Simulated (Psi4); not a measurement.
# A workflow on SiSbH3F (SMILES [F][Sb][SiH3])

Aim: a structure relaxation (doublet SiSbH3F, UB97-3c/def2-mTZVP), then the energy (singlet SiSbH3F+, B97-3c/def2-mTZVP), then a geometry optimisation (singlet SiSbH3F+, B97-3c/def2-mTZVP), then the energy (doublet SiSbH3F, UB97-3c/def2-mTZVP) of FH3SbSi. 

Program for the calculation: Psi4 1.11.

## (1) The molecule

SiSbH3F: 6 atoms, total charge 0, spin state doublet. As SMILES, `[F][Sb][SiH3]`. Geometry: relaxed at PBE0-D4/def2-TZVP. The run starts from this shape.

Bond lengths: F1–Sb2 1.930 Å, Sb2–Si3 2.584 Å, Si3–H4 1.489 Å, Si3–H5 1.486 Å, Si3–H6 1.486 Å. Angles: F1–Sb2–Si3 92.8°, Sb2–Si3–H4 107.7°, Sb2–Si3–H5 110.6°, Sb2–Si3–H6 110.6°, H4–Si3–H5 109.3°, H4–Si3–H6 109.2°, H5–Si3–H6 109.4°.

## (2) A structure relaxation at UB97-3c/def2-mTZVP (density fitting, core potential) (run 1)

File calc.in:

```
memory 1600 mb

molecule {
  0 2
  F      1.318400    -1.809300     1.358700
  Sb    -0.277900    -1.949500     0.282800
  Si    -0.243200     0.561400    -0.325900
  H     -1.407700     0.828000    -1.214900
  H      1.011400     0.907100    -1.044100
  H     -0.358900     1.398200     0.897100
  symmetry c1
}

set {
  reference uks
}

e, wfn = opt("b97-3c", return_wfn=True)
print_variables()
```

On the command line:

```
$ psi4 -i calc.in -o calc.out -n 1
```

calc.out:

```text
[...]
    !!!  WARNING: ECP capability is in beta. Please check occupations closely.  !!!
[...]
  Running in c1 symmetry.
[...]
  Nuclear repulsion =  172.930249389649418
[...]
  Multiplicity = 2
[...]
  Nalpha       = 25
  Nbeta        = 24
[...]
    Number of basis functions: 86
[...]
   @DF-UKS iter   1:  -631.36904588257346   -1.40933e+00   1.05434e-02 DIIS/ADIIS
[...]
    !!!  WARNING: ECP capability is in beta. Please check occupations closely.  !!!
[...]
   @DF-UKS iter   7:  -631.71540032972837   -1.70530e-12   5.90292e-09 DIIS
[...]
   @S^2 Observed:                7.532946977E-01
[...]
  @DF-UKS Final Energy:  -631.71540032972837
   => Energetics <=
    Nuclear Repulsion Energy =            171.4413377602258777
    One-Electron Energy =               -1304.9167128810315717
    Two-Electron Energy =                 553.9518084924615096
    DFT Exchange-Correlation Energy =     -52.1702487681716178
    Empirical Dispersion Energy =          -0.0215849332125415
    VV10 Nonlocal Energy =                  0.0000000000000000
    Total Energy =                       -631.7154003297283680
[...]
  -Total Gradient:
     Atom            X                  Y                   Z
    ------   -----------------  -----------------  -----------------
       1        0.000175319721     0.000157495630     0.000082816545
       2        0.000117764066    -0.000010770495     0.000079669461
       3       -0.000032954819     0.000048199906    -0.000032561281
       4        0.000032626957    -0.000003701018     0.000028078584
       5        0.000010871698     0.000003836004    -0.000005104778
       6       -0.000003601621     0.000018693223     0.000004066843
[...]
```

Standard output:

```text
Optimizer: Optimization complete!
```

Run time: 48 s. Hardware: 1 thread of AMD EPYC 7R43 (Zen 3), shared host; peak memory 0.54 GiB.

Steps, from the record of the run:

| step | energy from the first frame kept (eV) | largest force (eV/Å) |
| --- | --- | --- |
| 0 | 0.0000 | 0.7948 |
| 1 | -0.0150 | 0.1398 |
| 2 | -0.0155 | 0.0215 |
| 3 | -0.0155 | 0.0128 |

After the run. Bond lengths: F1–Sb2 1.968 Å, Sb2–Si3 2.589 Å, Si3–H4 1.486 Å, Si3–H5 1.484 Å, Si3–H6 1.484 Å. Angles: F1–Sb2–Si3 93.2°, Sb2–Si3–H4 107.7°, Sb2–Si3–H5 110.9°, Sb2–Si3–H6 110.9°, H4–Si3–H5 109.1°, H4–Si3–H6 109.1°, H5–Si3–H6 109.1°.

## (3) The singlet cation: the energy at B97-3c/def2-mTZVP (density fitting, core potential) (run 2)

File fh3sbsi.xyz:

```xyz
6
FH3SbSi
F      1.340602    -1.823998     1.385495
Sb    -0.281744    -1.949076     0.278412
Si    -0.241808     0.568382    -0.325175
H     -1.404533     0.838471    -1.210768
H      1.007990     0.920104    -1.043596
H     -0.354718     1.407167     0.893655
```

File run.py:

```python
import psi4

psi4.set_memory(1600000000)
psi4.set_num_threads(1)
psi4.core.set_output_file('run.log', False)

with open('fh3sbsi.xyz') as f:
    atoms = ''.join(f.readlines()[2:])
m = psi4.geometry('1 1\n' + atoms + '')

psi4.set_options(dict(reference='rks'))

e_tot, wfn = psi4.energy("B97-3C", return_wfn=True)
print(f'B97-3C energy: {e_tot:.10f} Eh')
```

On the command line:

```
$ python run.py
```

run.log:

```text
[...]
    !!!  WARNING: ECP capability is in beta. Please check occupations closely.  !!!
[...]
  Running in c1 symmetry.
[...]
  Nuclear repulsion =  171.441353504183894
[...]
  Multiplicity = 1
[...]
  Nalpha       = 24
  Nbeta        = 24
[...]
    Number of basis functions: 86
[...]
   @DF-RKS iter   1:  -631.20974989231547   -1.30594e+00   8.98848e-03 ADIIS/DIIS
[...]
   @DF-RKS iter  10:  -631.41028636235183   -9.25252e-09   3.60963e-07 DIIS
[...]
  @DF-RKS Final Energy:  -631.41028636235183
   => Energetics <=
    Nuclear Repulsion Energy =            171.4413535041838941
    One-Electron Energy =               -1293.3984724864017153
    Two-Electron Energy =                 542.4431091574213042
    DFT Exchange-Correlation Energy =     -51.8746915965664215
    Empirical Dispersion Energy =          -0.0215849409889929
    VV10 Nonlocal Energy =                  0.0000000000000000
    Total Energy =                       -631.4102863623518260
[...]
 Multipole Moments:
 ------------------------------------------------------------------------------------
     Multipole            Electronic (a.u.)      Nuclear  (a.u.)        Total (a.u.)
 ------------------------------------------------------------------------------------
 L = 1.  Multiply by 2.5417464519 to convert [e a0] to [Debye]
 Dipole X            :        -12.3779245           11.4699420           -0.9079825
 Dipole Y            :        -40.9390460           41.3925786            0.4535326
 Dipole Z            :          1.5863224           -2.3369892           -0.7506668
 Magnitude           :                                                    1.2623884
[...]
```

Standard output:

```text
B97-3C energy: -631.4102863624 Eh
```

Wall time 10 s (1 thread of AMD EPYC 7R43 (Zen 3), shared host); peak memory 0.48 GiB.

## (4) The singlet cation: a geometry optimisation at B97-3c/def2-mTZVP (density fitting, core potential) (run 3)

File job.py:

```python
import psi4

psi4.set_memory(1600000000)
psi4.set_num_threads(1)
psi4.core.set_output_file('run.log', False)

molecule = psi4.geometry("""
1 1
F      1.340602    -1.823998     1.385495
Sb    -0.281744    -1.949076     0.278412
Si    -0.241808     0.568382    -0.325175
H     -1.404533     0.838471    -1.210768
H      1.007990     0.920104    -1.043596
H     -0.354718     1.407167     0.893655
units angstrom
symmetry c1
""")

E, wfn = psi4.optimize('B97-3C', molecule=molecule, return_wfn=True)
print('E =', round(E, 9))
print(molecule.to_string(dtype='xyz', units='Angstrom'))
```

On the command line:

```
$ python job.py
```

run.log:

```text
[...]
    !!!  WARNING: ECP capability is in beta. Please check occupations closely.  !!!
[...]
  Running in c1 symmetry.
[...]
  Nuclear repulsion =  171.441353504183894
[...]
  Multiplicity = 1
[...]
  Nalpha       = 24
  Nbeta        = 24
[...]
    Number of basis functions: 86
[...]
   @DF-RKS iter   1:  -631.20974989231547   -1.30594e+00   8.98848e-03 DIIS/ADIIS
[...]
    !!!  WARNING: ECP capability is in beta. Please check occupations closely.  !!!
[...]
   @DF-RKS iter   7:  -631.41537913641469    1.13687e-13   1.50703e-09 DIIS
[...]
  @DF-RKS Final Energy:  -631.41537913641469
   => Energetics <=
    Nuclear Repulsion Energy =            172.8285144491709104
    One-Electron Energy =               -1296.2578770944933240
    Two-Electron Energy =                 543.9333285795681832
    DFT Exchange-Correlation Energy =     -51.8971314299037303
    Empirical Dispersion Energy =          -0.0222136407565595
    VV10 Nonlocal Energy =                  0.0000000000000000
    Total Energy =                       -631.4153791364146855
[...]
  -Total Gradient:
     Atom            X                  Y                   Z
    ------   -----------------  -----------------  -----------------
       1       -0.000144994917    -0.000063550910    -0.000085873595
       2       -0.000173804985    -0.000013562307    -0.000118381275
       3        0.000026382640     0.000073112634     0.000000161357
       4       -0.000031148867     0.000107768646    -0.000049170331
       5       -0.000053137822    -0.000006757480    -0.000049603567
       6       -0.000065411649    -0.000003243811    -0.000031456747
[...]
```

The script printed:

```text
Some dependencies such as QCElemental have not yet finished migration to pydantic v2. If issues are encountered please downgrade pydantic or upgrade QCElemental as appropriate
	Previous geometry is closer to target in internal coordinates, so using that one.

	Best geometry has RMS(Delta(q)) = 4.64e-08

Optimizer: Optimization complete!
E = -631.415379136
6
1 1 FH3SbSi
F                     1.399977647864    -0.293035608844     1.057621776481
Sb                   -0.172357538993    -0.491179805342     0.002020283496
Si                   -0.188137438162     2.062020450244    -0.649379872037
H                    -1.352917547787     2.284673090962    -1.523794067438
H                     1.128452842603     2.212384491272    -1.307269169175
H                    -0.266839816917     2.710269681337     0.678177728927
```

Run time: 55 s. Hardware: 1 thread of AMD EPYC 7R43 (Zen 3), shared host; peak memory 0.54 GiB.

Steps, from the record of the run:

```
step  energy from the first frame kept (eV)  largest force (eV/Å)
   0                                 0.0000                1.4263
   1                                -0.1090                0.6101
   2                                -0.1351                0.1251
   3                                -0.1375                0.0238
   4                                -0.1381                0.0225
   5                                -0.1386                0.0118
   6                                -0.1386                0.0108
```

After the run. Bond lengths: F1–Sb2 1.904 Å, Sb2–Si3 2.635 Å, Si3–H4 1.473 Å, Si3–H5 1.479 Å, Si3–H6 1.479 Å. Angles: F1–Sb2–Si3 92.4°, Sb2–Si3–H4 107.3°, Sb2–Si3–H5 101.7°, Sb2–Si3–H6 101.7°, H4–Si3–H5 115.1°, H4–Si3–H6 115.1°, H5–Si3–H6 113.7°.

## (5) A single-point energy at UB97-3c/def2-mTZVP (density fitting, core potential) (run 4)

File run.py:

```python
import psi4

psi4.set_memory(1600000000)
psi4.set_num_threads(1)
psi4.core.set_output_file('fh3sbsi.out', False)

geom = psi4.geometry("""
0 2
F      1.305674    -1.762947     1.347345
Sb    -0.266662    -1.961091     0.291744
Si    -0.282441     0.592109    -0.359656
H     -1.447222     0.814762    -1.234071
H      1.034149     0.742473    -1.017546
H     -0.361144     1.240358     0.967901
""")

psi4.set_options({
    'reference': 'uks',
})

e = psi4.energy('b97-3c')
print(f'b97-3c energy: {e:.10f} Eh')
```

On the command line:

```
$ python run.py
```

fh3sbsi.out:

```text
[...]
    !!!  WARNING: ECP capability is in beta. Please check occupations closely.  !!!
[...]
  Running in c1 symmetry.
[...]
  Nuclear repulsion =  172.828510119125866
[...]
  Multiplicity = 2
[...]
  Nalpha       = 25
  Nbeta        = 24
[...]
    Number of basis functions: 86
[...]
   @DF-UKS iter   1:  -631.35436645743880   -1.36250e+00   1.05414e-02 ADIIS/DIIS
[...]
   @DF-UKS iter  10:  -631.71004275907592   -1.82349e-08   7.31315e-07 DIIS
[...]
   @S^2 Observed:                7.535005894E-01
[...]
  @DF-UKS Final Energy:  -631.71004275907592
   => Energetics <=
    Nuclear Repulsion Energy =            172.8285101191258661
    One-Electron Energy =               -1307.7955296909697154
    Two-Electron Energy =                 555.4652545859273687
    DFT Exchange-Correlation Energy =     -52.1860641385407362
    Empirical Dispersion Energy =          -0.0222136346187944
    VV10 Nonlocal Energy =                  0.0000000000000000
    Total Energy =                       -631.7100427590759182
[...]
 Multipole Moments:
 ------------------------------------------------------------------------------------
     Multipole            Electronic (a.u.)      Nuclear  (a.u.)        Total (a.u.)
 ------------------------------------------------------------------------------------
 L = 1.  Multiply by 2.5417464519 to convert [e a0] to [Debye]
 Dipole X            :        -11.1249591           10.4130631           -0.7118960
 Dipole Y            :        -41.6335674           41.8407188            0.2071513
 Dipole Z            :          2.6207398           -3.1731208           -0.5523810
 Magnitude           :                                                    0.9245714
[...]
```

The script printed:

```text
b97-3c energy: -631.7100427591 Eh
```

It took 14 s on 1 thread of AMD EPYC 7R43 (Zen 3), shared host; peak memory 0.48 GiB.

## (6) Summary of results

| quantity | value |
| --- | --- |
| run 1, UB97-3c/def2-mTZVP: total energy at the end | -631.71540 Eh |
| run 1, UB97-3c/def2-mTZVP: dipole moment | 2.41 D |
| run 1, UB97-3c/def2-mTZVP: HOMO energy (highest over α and β) | -5.25 eV |
| run 1, UB97-3c/def2-mTZVP: LUMO energy (lowest over α and β) | -4.33 eV |
| run 1, UB97-3c/def2-mTZVP: ⟨S²⟩ | 0.753 |
| singlet cation, run 2: total energy | -631.41029 Eh |
| singlet cation, run 2: HOMO energy | -12.53 eV |
| singlet cation, run 2: LUMO energy | -11.29 eV |
| singlet cation, run 2: HOMO–LUMO gap | 1.24 eV |
| singlet cation, run 3: total energy at the end | -631.41538 Eh |
| singlet cation, run 3: HOMO energy | -12.13 eV |
| singlet cation, run 3: LUMO energy | -11.03 eV |
| singlet cation, run 3: HOMO–LUMO gap | 1.10 eV |
| run 4, UB97-3c/def2-mTZVP: total energy | -631.71004 Eh |
| run 4, UB97-3c/def2-mTZVP: dipole moment | 2.35 D |
| run 4, UB97-3c/def2-mTZVP: HOMO energy (highest over α and β) | -4.96 eV |
| run 4, UB97-3c/def2-mTZVP: LUMO energy (lowest over α and β) | -4.03 eV |
| run 4, UB97-3c/def2-mTZVP: ⟨S²⟩ | 0.754 |
| adiabatic ionisation energy (to the singlet cation, no zero-point term) | 8.164 eV |

The adiabatic ionisation energy (to the singlet cation, no zero-point term) is 8.16 eV (788 kJ/mol). The optimisation (run 1, UB97-3c/def2-mTZVP) took 4 steps and changed the energy by -0.015 eV. The optimisation (singlet cation, run 3) took 7 steps and changed the energy by -0.139 eV.
